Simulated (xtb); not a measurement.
**C2H3AgO2 (Ag(CO)(OMe)): GFN0-xTB**

Aim: the energy change on altering one bond length of C2H3AgO2 (Ag(CO)(OMe)) at GFN0-xTB, from 2 runs. 

The results are computed with xtb 6.7.1.

4 further runs of the same task are left out: 4 set aside as unsound or not needed.

**1. The structure to begin with**

C2H3AgO2: 8 atoms, total charge 0, spin state singlet. SMILES: `C[O][Ag]<-[C-]#[O+]`. Geometry: a GFN2-xTB relaxation, a rough one for these elements and not checked as a minimum. This is one conformer, not always the lowest.

Bond lengths: Ag1–C2 1.879 Å, C2–O3 1.141 Å, Ag1–O4 1.892 Å, O4–C5 1.381 Å, C5–H6 1.098 Å, C5–H7 1.098 Å, C5–H8 1.098 Å. Angles: Ag1–C2–O3 169.2°, C2–Ag1–O4 174.7°, Ag1–O4–C5 164.0°, O4–C5–H6 110.8°, O4–C5–H7 110.3°, O4–C5–H8 111.0°, H6–C5–H7 108.2°, H6–C5–H8 108.3°, H7–C5–H8 108.1°.

**2. Energy and forces at GFN0-xTB**

Input file input.inp:

```
$chrg 0
$spin 0
$end
```

Input file geom.xyz:

```xyz
8
start
Ag    -0.01526000    -0.63424000     1.25805000
C      0.15803000    -1.02436000     3.08797000
O      0.15060000    -1.08052000     4.22802000
O     -0.20429000    -0.07387000    -0.53944000
C     -0.05373000     0.56967000    -1.75199000
H     -0.93653000     1.18177000    -1.98097000
H      0.07464000    -0.16377000    -2.55897000
H      0.82654000     1.22532000    -1.74267000
```

Command:

```
xtb --input input.inp --gfn0 --grad -- geom.xyz | tee geom.out
```

Output:

```text
* xtb version 6.7.1
[...]
[WARNING] Please study the warnings concerning your input carefully
-1- prog_main_parseArguments: The use of '--gfn0' is discouraged, please use '--gfn 0' next time
########################################################################
[...]
          :  # basis functions                  32          :
[...]
          :  # electrons                        34          :
[...]
 Zeroth order Hamiltonian       ...        0 min,  0.000 sec ( 19.757%)
[...]
         ::                     SUMMARY                     ::
         :::::::::::::::::::::::::::::::::::::::::::::::::::::
         :: total energy             -16.728962574918 Eh    ::
         :: gradient norm              0.158340155564 Eh/a0 ::
         :: HOMO-LUMO gap              3.256637753760 eV    ::
         ::.................................................::
         :: H0 energy                -16.805618107864 Eh    ::
         :: repulsion energy           0.142883002151 Eh    ::
         :: electrostat energy        -0.040230227984 Eh    ::
         :: -> Gsolv                   0.000000000000 Eh    ::
         ::    -> Gsasa                0.000000000000 Eh    ::
         ::    -> Gshift               0.000000000000 Eh    ::
         :: dispersion energy         -0.001615199398 Eh    ::
         :: short-range corr.         -0.024382041823 Eh    ::
         :: add. restraining           0.000000000000 Eh    ::
         :: total charge              -0.000000000000 e     ::
         :::::::::::::::::::::::::::::::::::::::::::::::::::::
[...]
        17        2.0000           -0.3824719             -10.4076 (HOMO)
        18                         -0.2627927              -7.1510 (LUMO)
[...]
     #   Z          covCN         q      C6AA      α(0)
     1  47          1.656     0.070   252.337    32.948
     2   6          1.745     0.297    24.982     8.075
     3   8          0.857    -0.407    21.749     6.258
     4   8          1.615    -0.240    17.872     5.717
     5   6          3.624    -0.078    25.028     7.285
     6   1          0.923     0.120     1.614     1.987
     7   1          0.923     0.120     1.616     1.988
     8   1          0.924     0.118     1.626     1.994
[...]
     #   Z sym  total        # sym  WBO       # sym  WBO       # sym  WBO
 ---------------------------------------------------------------------------
     1  47      1.456 --     2      0.788     4      0.503     3      0.131
     2   6      3.536 --     3      2.724     1      0.788
     3   8      2.864 --     2      2.724     1      0.131
     4   8      1.597 --     5      0.994     1      0.503
     5   6      3.945 --     4      0.994     7      0.975     6      0.975
                             8      0.974
     6   1      0.998 --     5      0.975
     7   1      0.999 --     5      0.975
     8   1      0.997 --     5      0.974
 ---------------------------------------------------------------------------
[...]
          | TOTAL ENERGY              -16.728962574918 Eh   |
          | GRADIENT NORM               0.158340155564 Eh/α |
          | HOMO-LUMO GAP               3.256637753760 eV   |
           -------------------------------------------------
[...]
```

Standard error:

```text
normal termination of xtb
```

Run time: 0.017 s. Hardware: 1 thread of Arm Neoverse V2, shared host.

**3. The distorted shape**

Input file coord:

```
$coord
     -0.061591843580     -1.124800894174      2.031483929865  ag
      0.298633419475     -1.935759853022      5.835417581061  c
      0.284592754369     -2.041886872181      7.989799849440  o
     -0.418806772918     -0.065855065717     -1.365279881889  o
     -0.134289607594      1.150259284525     -3.656667294304  c
     -1.802539830414      2.306960645408     -4.089376782321  h
      0.108294535024     -0.235741444321     -5.181638482354  h
      1.529179608130      2.389258218135     -3.639055046822  h
$end
```

Command:

```
xtb --grad --gfn 0 -- coord > run.log 2> xtb.err
```

Output:

```text
* xtb version 6.7.1
[...]
          :  # basis functions                  32          :
[...]
          :  # electrons                        34          :
[...]
 Zeroth order Hamiltonian       ...        0 min,  0.000 sec ( 19.038%)
[...]
         ::                     SUMMARY                     ::
         :::::::::::::::::::::::::::::::::::::::::::::::::::::
         :: total energy             -16.738416885908 Eh    ::
         :: gradient norm              0.125775331726 Eh/a0 ::
         :: HOMO-LUMO gap              3.288902599814 eV    ::
         ::.................................................::
         :: H0 energy                -16.798593293937 Eh    ::
         :: repulsion energy           0.126433393955 Eh    ::
         :: electrostat energy        -0.040259169686 Eh    ::
         :: -> Gsolv                   0.000000000000 Eh    ::
         ::    -> Gsasa                0.000000000000 Eh    ::
         ::    -> Gshift               0.000000000000 Eh    ::
         :: dispersion energy         -0.001583811960 Eh    ::
         :: short-range corr.         -0.024414004281 Eh    ::
         :: add. restraining           0.000000000000 Eh    ::
         :: total charge               0.000000000000 e     ::
         :::::::::::::::::::::::::::::::::::::::::::::::::::::
[...]
        17        2.0000           -0.3843601             -10.4590 (HOMO)
        18                         -0.2634951              -7.1701 (LUMO)
[...]
     #   Z          covCN         q      C6AA      α(0)
     1  47          1.634     0.072   252.252    32.942
     2   6          1.725     0.297    25.037     8.087
     3   8          0.856    -0.407    21.757     6.259
     4   8          1.615    -0.240    17.879     5.718
     5   6          3.624    -0.078    25.027     7.285
     6   1          0.923     0.120     1.617     1.989
     7   1          0.923     0.119     1.618     1.990
     8   1          0.924     0.118     1.629     1.996
[...]
     #   Z sym  total        # sym  WBO       # sym  WBO       # sym  WBO
 ---------------------------------------------------------------------------
     1  47      1.322 --     2      0.681     4      0.516
     2   6      3.487 --     3      2.787     1      0.681
     3   8      2.881 --     2      2.787
     4   8      1.602 --     5      0.992     1      0.516
     5   6      3.945 --     4      0.992     7      0.975     6      0.975
                             8      0.974
     6   1      0.999 --     5      0.975
     7   1      0.999 --     5      0.975
     8   1      0.997 --     5      0.974
 ---------------------------------------------------------------------------
[...]
          | TOTAL ENERGY              -16.738416885908 Eh   |
          | GRADIENT NORM               0.125775331726 Eh/α |
          | HOMO-LUMO GAP               3.288902599814 eV   |
           -------------------------------------------------
[...]
```

Standard error:

```text
normal termination of xtb
```

It took 0.017 s on 1 thread of Arm Neoverse V2, shared host.

**4. What came out**

At GFN0-xTB:

| quantity | value |
| --- | --- |
| first shape: total energy | -16.72896 Eh |
| first shape: dipole moment | 10.03 D |
| first shape: HOMO energy | -10.41 eV |
| first shape: LUMO energy | -7.15 eV |
| first shape: HOMO–LUMO gap | 3.26 eV |
| first shape: dispersion energy | -4.24 kJ/mol |
| first shape: largest force on an atom | 6.859 eV/Å |
| first shape: mean polarisability (D4 model) | 66.3 bohr³ |
| distorted shape: total energy | -16.73842 Eh |
| distorted shape: dipole moment | 10.79 D |
| distorted shape: HOMO energy | -10.46 eV |
| distorted shape: LUMO energy | -7.17 eV |
| distorted shape: HOMO–LUMO gap | 3.29 eV |
| distorted shape: dispersion energy | -4.16 kJ/mol |
| distorted shape: largest force on an atom | 4.542 eV/Å |
| distorted shape: mean polarisability (D4 model) | 66.3 bohr³ |
| energy change with the Ag1–C2 bond stretched from 1.879 to 2.067 Å | -0.257 eV |

In words: With the Ag1–C2 bond stretched from 1.879 to 2.067 Å the energy falls by 0.26 eV (24.8 kJ/mol). The first shape isn't relaxed at this level, so the change isn't measured from a minimum. 
